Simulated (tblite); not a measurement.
**A workflow on C6H7B (SMILES Bc1ccccc1)**

Wanted: a geometry optimisation (GFN2-xTB), then a geometry optimisation, then a structure relaxation, then a structure relaxation, then a structure relaxation, then a geometry optimisation of C6H7B. The setting varied is the optimiser. Input form: an ASE script.

The results are computed with tblite 0.8.0.

### Step 1. The structure to begin with

C6H7B: 14 atoms, total charge 0, spin state singlet. As SMILES, `Bc1ccccc1`. The shape comes from a force field and isn't a relaxed structure. The run starts from this shape.

Bond lengths: B1–C2 1.600 Å, C2–C3 1.413 Å, C3–C4 1.423 Å, C4–C5 1.371 Å, C5–C6 1.418 Å, C2–C7 1.413 Å, C6–C7 1.408 Å, B1–H8 1.133 Å, B1–H9 1.226 Å, C3–H10 1.067 Å, C4–H11 1.055 Å, C5–H12 1.077 Å, C6–H13 1.084 Å, C7–H14 1.104 Å. Some angles: B1–C2–C3 119.7°, B1–C2–C7 120.8°, C3–C2–C7 119.5°, C2–C3–C4 119.4°, C3–C4–C5 120.1°, C4–C5–C6 121.0°, C5–C6–C7 119.1°, C2–C7–C6 120.3°, C2–B1–H8 119.0°, C2–B1–H9 117.4°.

### Step 2. A structure relaxation at GFN2-xTB (ddPCM ε = 7.58) (run 1)

molecule.xyz reads:

```xyz
14

B     -0.400000    -1.932000     1.481700
C     -0.167700    -0.676000     0.518100
C     -0.068000    -0.873300    -0.877900
C      0.292600     0.220300    -1.713900
C      0.346700     1.490000    -1.198700
C      0.217100     1.718700     0.194400
C     -0.009700     0.623700     1.049900
H     -0.517900    -2.961700     1.023700
H     -0.553500    -1.704700     2.677100
H     -0.128200    -1.865500    -1.266400
H      0.307300     0.052000    -2.755500
H      0.560300     2.343200    -1.820600
H      0.266300     2.727000     0.588500
H     -0.158300     0.809200     2.128300
```

calc.py reads:

```python
import json
import numpy as np
from ase.io import read
from tblite.ase import TBLite
from ase.units import kcal, mol as mol_
from ase.units import Debye
from ase.optimize import BFGS

mol = read("molecule.xyz")
start = mol.get_positions()

mol.calc = TBLite(
    method="GFN2-xTB",
    charge=0,
    solvation=("ddX", 7.58, "pcm"),
    verbosity=0,
)
opt = BFGS(mol, trajectory="opt.traj", logfile="-")
done = opt.run(fmax=0.05, steps=300)
print("converged:", done, "after", opt.nsteps, "steps")
print(f"E: {mol.get_potential_energy() / (kcal / mol_):.6f} kcal/mol")
print(f"Dipole: {np.linalg.norm(mol.get_dipole_moment()) / Debye:.4f} D")
for a, q in zip(mol, mol.get_charges()):
    print(f"{a.symbol}{a.index + 1} {q:+.4f}")
print("Final positions (angstrom):")
for a in mol:
    print(f"{a.symbol:<2} {a.x:12.6f} {a.y:12.6f} {a.z:12.6f}")
print(f"largest displacement {np.linalg.norm(mol.positions - start, axis=1).max():.4f} angstrom")
json.dump(dict(energy=mol.get_potential_energy(), forces=mol.get_forces().tolist(), dipole=mol.get_dipole_moment().tolist(), charges=mol.get_charges().tolist(),
               symbols=mol.get_chemical_symbols(), start=start.tolist(), final=mol.positions.tolist(), success=bool(done)), open("results.json", "w"))
```

Command:

```bash
$ python calc.py
```

Standard output:

```text
Step     Time          Energy          fmax
BFGS:    0 hh:mm:ss     -479.054038        2.277749
BFGS:    1 hh:mm:ss     -479.230965        1.065450
BFGS:    2 hh:mm:ss     -479.286642        0.497765
BFGS:    3 hh:mm:ss     -479.316918        0.371436
BFGS:    4 hh:mm:ss     -479.324658        0.172790
BFGS:    5 hh:mm:ss     -479.326843        0.089764
BFGS:    6 hh:mm:ss     -479.327379        0.071198
BFGS:    7 hh:mm:ss     -479.327889        0.056039
BFGS:    8 hh:mm:ss     -479.328284        0.055056
BFGS:    9 hh:mm:ss     -479.328606        0.046697
converged: True after 9 steps
E: -11053.580338 kcal/mol
Dipole: 1.2801 D
B1 +0.2324
C2 -0.0667
C3 -0.0240
C4 -0.0310
C5 -0.0225
C6 -0.0311
C7 -0.0239
H8 -0.1043
H9 -0.1037
H10 +0.0367
H11 +0.0331
H12 +0.0355
H13 +0.0330
H14 +0.0366
Final positions (angstrom):
B     -0.425101    -1.876959     1.474119
C     -0.154569    -0.681064     0.537591
C     -0.024188    -0.852178    -0.848757
C      0.230560     0.212812    -1.690296
C      0.350159     1.492409    -1.172333
C      0.206421     1.697470     0.190688
C     -0.037784     0.627470     1.030048
H     -0.512052    -2.960657     1.036931
H     -0.538014    -1.716275     2.628347
H     -0.129702    -1.844490    -1.262734
H      0.328489     0.050622    -2.753327
H      0.556438     2.326612    -1.827042
H      0.280517     2.697128     0.593151
H     -0.144176     0.798001     2.092314
largest displacement 0.0668 angstrom
```

Run time: 15 s. Hardware: 1 thread of Intel Xeon at 2.50GHz (Skylake/Cascade Lake), shared host; peak memory 0.09 GiB.

Steps, from the record of the run:

| step | energy from the first frame kept (eV) | largest force (eV/Å) |
| --- | --- | --- |
| 0 | 0.0000 | 2.2777 |
| 1 | -0.1769 | 1.0654 |
| 2 | -0.2326 | 0.4978 |
| 3 | -0.2629 | 0.3714 |
| 4 | -0.2706 | 0.1728 |
| 5 | -0.2728 | 0.0898 |
| 6 | -0.2733 | 0.0712 |
| 7 | -0.2739 | 0.0560 |
| 8 | -0.2742 | 0.0551 |
| 9 | -0.2746 | 0.0467 |

After the run. Bond lengths: B1–C2 1.543 Å, C2–C3 1.403 Å, C3–C4 1.381 Å, C4–C5 1.386 Å, C5–C6 1.386 Å, C2–C7 1.403 Å, C6–C7 1.382 Å, B1–H8 1.172 Å, B1–H9 1.171 Å, C3–H10 1.080 Å, C4–H11 1.080 Å, C5–H12 1.080 Å, C6–H13 1.080 Å, C7–H14 1.081 Å. Some angles: B1–C2–C3 121.4°, B1–C2–C7 121.6°, C3–C2–C7 116.9°, C2–C3–C4 121.7°, C3–C4–C5 120.0°, C4–C5–C6 119.7°, C5–C6–C7 120.1°, C2–C7–C6 121.6°, C2–B1–H8 120.2°, C2–B1–H9 120.6°.

### Step 3. A structure relaxation at GFN2-xTB (ddPCM ε = 7.58) (run 2)

geom.xyz reads:

```xyz
14

B     -0.400000    -1.932000     1.481700
C     -0.167700    -0.676000     0.518100
C     -0.068000    -0.873300    -0.877900
C      0.292600     0.220300    -1.713900
C      0.346700     1.490000    -1.198700
C      0.217100     1.718700     0.194400
C     -0.009700     0.623700     1.049900
H     -0.517900    -2.961700     1.023700
H     -0.553500    -1.704700     2.677100
H     -0.128200    -1.865500    -1.266400
H      0.307300     0.052000    -2.755500
H      0.560300     2.343200    -1.820600
H      0.266300     2.727000     0.588500
H     -0.158300     0.809200     2.128300
```

calc.py reads:

```python
import json
import numpy as np
from ase.io import read
from tblite.ase import TBLite
from ase.units import Hartree
from ase.units import Debye
from ase.optimize import LBFGS

molecule = read("geom.xyz")
start = molecule.get_positions()

molecule.calc = TBLite(method="GFN2-xTB", solvation=("ddX", 7.58, "pcm"), verbosity=0)
opt = LBFGS(molecule, trajectory="opt.traj", logfile="-")
done = opt.run(fmax=0.05, steps=300)
print("converged:", done, "after", opt.nsteps, "steps")
print(f"Potential energy: {molecule.get_potential_energy() / Hartree:.6f} Eh")
print(f"Dipole: {np.linalg.norm(molecule.get_dipole_moment()) / Debye:.4f} D")
for a, q in zip(molecule, molecule.get_charges()):
    print(f"{a.symbol}{a.index + 1} {q:+.4f}")
print("Final positions (angstrom):")
for a in molecule:
    print(f"{a.symbol:<2} {a.x:12.6f} {a.y:12.6f} {a.z:12.6f}")
print(f"largest displacement {np.linalg.norm(molecule.positions - start, axis=1).max():.4f} angstrom")
json.dump(dict(energy=molecule.get_potential_energy(), forces=molecule.get_forces().tolist(), dipole=molecule.get_dipole_moment().tolist(), charges=molecule.get_charges().tolist(),
               symbols=molecule.get_chemical_symbols(), start=start.tolist(), final=molecule.positions.tolist(), success=bool(done)), open("results.json", "w"))
```

Command:

```bash
$ python calc.py
```

Standard output:

```text
Step     Time          Energy          fmax
LBFGS:    0 hh:mm:ss     -479.054038        2.277749
LBFGS:    1 hh:mm:ss     -479.230965        1.065450
LBFGS:    2 hh:mm:ss     -479.286642        0.497765
LBFGS:    3 hh:mm:ss     -479.316918        0.371436
LBFGS:    4 hh:mm:ss     -479.324658        0.172790
LBFGS:    5 hh:mm:ss     -479.326843        0.089764
LBFGS:    6 hh:mm:ss     -479.327379        0.071198
LBFGS:    7 hh:mm:ss     -479.327889        0.056039
LBFGS:    8 hh:mm:ss     -479.328284        0.055056
LBFGS:    9 hh:mm:ss     -479.328606        0.046697
converged: True after 9 steps
Potential energy: -17.615002 Eh
Dipole: 1.2801 D
B1 +0.2324
C2 -0.0667
C3 -0.0240
C4 -0.0310
C5 -0.0225
C6 -0.0311
C7 -0.0239
H8 -0.1043
H9 -0.1037
H10 +0.0367
H11 +0.0331
H12 +0.0355
H13 +0.0330
H14 +0.0366
Final positions (angstrom):
B     -0.425101    -1.876959     1.474119
C     -0.154569    -0.681064     0.537591
C     -0.024188    -0.852178    -0.848757
C      0.230560     0.212812    -1.690296
C      0.350159     1.492409    -1.172333
C      0.206421     1.697470     0.190688
C     -0.037784     0.627470     1.030048
H     -0.512052    -2.960657     1.036931
H     -0.538014    -1.716275     2.628347
H     -0.129702    -1.844490    -1.262734
H      0.328489     0.050622    -2.753327
H      0.556438     2.326612    -1.827042
H      0.280517     2.697128     0.593151
H     -0.144176     0.798001     2.092314
largest displacement 0.0668 angstrom
```

Wall time 15 s (1 thread of Intel Xeon at 2.50GHz (Skylake/Cascade Lake), shared host); peak memory 0.11 GiB.

The path in brief:

| step | energy from the first frame kept (eV) | largest force (eV/Å) |
| --- | --- | --- |
| 0 | 0.0000 | 2.2777 |
| 1 | -0.1769 | 1.0654 |
| 2 | -0.2326 | 0.4978 |
| 3 | -0.2629 | 0.3714 |
| 4 | -0.2706 | 0.1728 |
| 5 | -0.2728 | 0.0898 |
| 6 | -0.2733 | 0.0712 |
| 7 | -0.2739 | 0.0560 |
| 8 | -0.2742 | 0.0551 |
| 9 | -0.2746 | 0.0467 |

After the run. Bond lengths: B1–C2 1.543 Å, C2–C3 1.403 Å, C3–C4 1.381 Å, C4–C5 1.386 Å, C5–C6 1.386 Å, C2–C7 1.403 Å, C6–C7 1.382 Å, B1–H8 1.172 Å, B1–H9 1.171 Å, C3–H10 1.080 Å, C4–H11 1.080 Å, C5–H12 1.080 Å, C6–H13 1.080 Å, C7–H14 1.081 Å. Some angles: B1–C2–C3 121.4°, B1–C2–C7 121.6°, C3–C2–C7 116.9°, C2–C3–C4 121.7°, C3–C4–C5 120.0°, C4–C5–C6 119.7°, C5–C6–C7 120.1°, C2–C7–C6 121.6°, C2–B1–H8 120.2°, C2–B1–H9 120.6°.

Runs 3 to 5 aren't shown in full; the table further down has their settings and results.

### Step 4. A structure relaxation at GFN2-xTB (ddPCM ε = 7.58) (run 6)

start.xyz reads:

```xyz
14

B     -0.400000    -1.932000     1.481700
C     -0.167700    -0.676000     0.518100
C     -0.068000    -0.873300    -0.877900
C      0.292600     0.220300    -1.713900
C      0.346700     1.490000    -1.198700
C      0.217100     1.718700     0.194400
C     -0.009700     0.623700     1.049900
H     -0.517900    -2.961700     1.023700
H     -0.553500    -1.704700     2.677100
H     -0.128200    -1.865500    -1.266400
H      0.307300     0.052000    -2.755500
H      0.560300     2.343200    -1.820600
H      0.266300     2.727000     0.588500
H     -0.158300     0.809200     2.128300
```

job.py reads:

```python
"""GFN2-xTB geometry optimisation with ASE"""
import json
import numpy as np
from ase.io import read
from tblite.ase import TBLite
from ase.units import kJ, mol as mol_
from ase.units import Debye
from ase.optimize import MDMin

system = read("start.xyz")
start = system.get_positions()

system.calc = TBLite(
    method="GFN2-xTB",
    charge=0,
    solvation=("ddX", 7.58, "pcm"),
    verbosity=0,
)
opt = MDMin(system, trajectory="opt.traj", logfile="-")
done = opt.run(fmax=0.05, steps=300)
print("converged:", done, "after", opt.nsteps, "steps")
print(f"Potential energy: {system.get_potential_energy() / (kJ / mol_):.6f} kJ/mol")
print(f"Dipole: {np.linalg.norm(system.get_dipole_moment()) / Debye:.4f} D")
print("Charges:", np.round(system.get_charges(), 4))
print("Final positions (angstrom):")
for a in system:
    print(f"{a.symbol:<2} {a.x:12.6f} {a.y:12.6f} {a.z:12.6f}")
print(f"largest displacement {np.linalg.norm(system.positions - start, axis=1).max():.4f} angstrom")
json.dump(dict(energy=system.get_potential_energy(), forces=system.get_forces().tolist(), dipole=system.get_dipole_moment().tolist(), charges=system.get_charges().tolist(),
               symbols=system.get_chemical_symbols(), start=start.tolist(), final=system.positions.tolist(), success=bool(done)), open("results.json", "w"))
```

Command:

```bash
$ python job.py
```

Standard output:

```text
Step     Time          Energy          fmax
MDMin:    0 hh:mm:ss     -479.054038        2.277749
MDMin:    1 hh:mm:ss     -479.200107        2.058775
MDMin:    2 hh:mm:ss     -479.089311        3.342306
MDMin:    3 hh:mm:ss     -478.661340        6.464302
MDMin:    4 hh:mm:ss     -476.954893        9.853546
MDMin:    5 hh:mm:ss     -476.813820       10.510461
MDMin:    6 hh:mm:ss     -477.716310        7.924809
MDMin:    7 hh:mm:ss     -478.058053        7.325563
MDMin:    8 hh:mm:ss     -478.208936        6.842602
MDMin:    9 hh:mm:ss     -478.237171        6.932015
MDMin:   10 hh:mm:ss     -478.200475        7.078052
MDMin:   11 hh:mm:ss     -478.137442        7.416389
MDMin:   12 hh:mm:ss     -477.860187        8.109466
MDMin:   13 hh:mm:ss     -477.660093        8.736476
MDMin:   14 hh:mm:ss     -477.343871        8.919913
MDMin:   15 hh:mm:ss     -477.762251        8.144610
MDMin:   16 hh:mm:ss     -477.946086        7.469579
MDMin:   17 hh:mm:ss     -478.169295        7.291227
MDMin:   18 hh:mm:ss     -478.123306        7.184236
MDMin:   19 hh:mm:ss     -478.254651        7.234866
MDMin:   20 hh:mm:ss     -478.066200        7.410303
MDMin:   21 hh:mm:ss     -478.146699        7.722817
MDMin:   22 hh:mm:ss     -477.736962        8.226063
MDMin:   23 hh:mm:ss     -477.881175        8.493131
MDMin:   24 hh:mm:ss     -477.556182        8.319915
MDMin:   25 hh:mm:ss     -478.061336        7.899637
MDMin:   26 hh:mm:ss     -477.887600        7.595354
[... 11 lines of this table left out ...]
MDMin:   38 hh:mm:ss     -477.837880        7.526350
MDMin:   39 hh:mm:ss     -478.308840        7.565932
MDMin:   40 hh:mm:ss     -477.779407        7.633098
MDMin:   41 hh:mm:ss     -478.268862        7.732241
MDMin:   42 hh:mm:ss     -477.664207        7.817602
MDMin:   43 hh:mm:ss     -478.253923        7.747876
MDMin:   44 hh:mm:ss     -477.708058        7.651141
MDMin:   45 hh:mm:ss     -478.296199        7.589498
MDMin:   46 hh:mm:ss     -477.755653        7.527992
MDMin:   47 hh:mm:ss     -478.317018        7.517861
MDMin:   48 hh:mm:ss     -477.762745        7.491306
MDMin:   49 hh:mm:ss     -478.320188        7.508440
MDMin:   50 hh:mm:ss     -477.736052        7.524127
```

Run time: 2 min. Hardware: 1 thread of Intel Xeon at 2.50GHz (Skylake/Cascade Lake), shared host.

The run was cut off at its time limit.

### Step 5. The series

| run | optimiser | energy (Eh) | dipole moment (D) | wall time |
| --- | --- | --- | --- | --- |
| 1 | BFGS | -17.615001 | 1.28 | 15 s |
| 2 | LBFGS | -17.615001 | 1.28 | 15 s |
| 3 | BFGSLineSearch | -17.615014 | 1.27 | 35 s |
| 4 | FIRE | -17.614999 | 1.27 | 39 s |
| 5 | FIRE2 | -17.614992 | 1.27 | 34 s |
| 6 | MDMin | timeout | – | 2 min |

### Step 6. Results

```
                                quantity         value
run 5, GFN2-xTB: total energy at the end  -17.61499 Eh
          run 5, GFN2-xTB: dipole moment        1.27 D
```

In words: The lowest energy is that of run 3; the highest lies 0.001 eV above it. All runs together took 4.3 min, the longest 2 min. 1 of the 6 runs did not end normally.
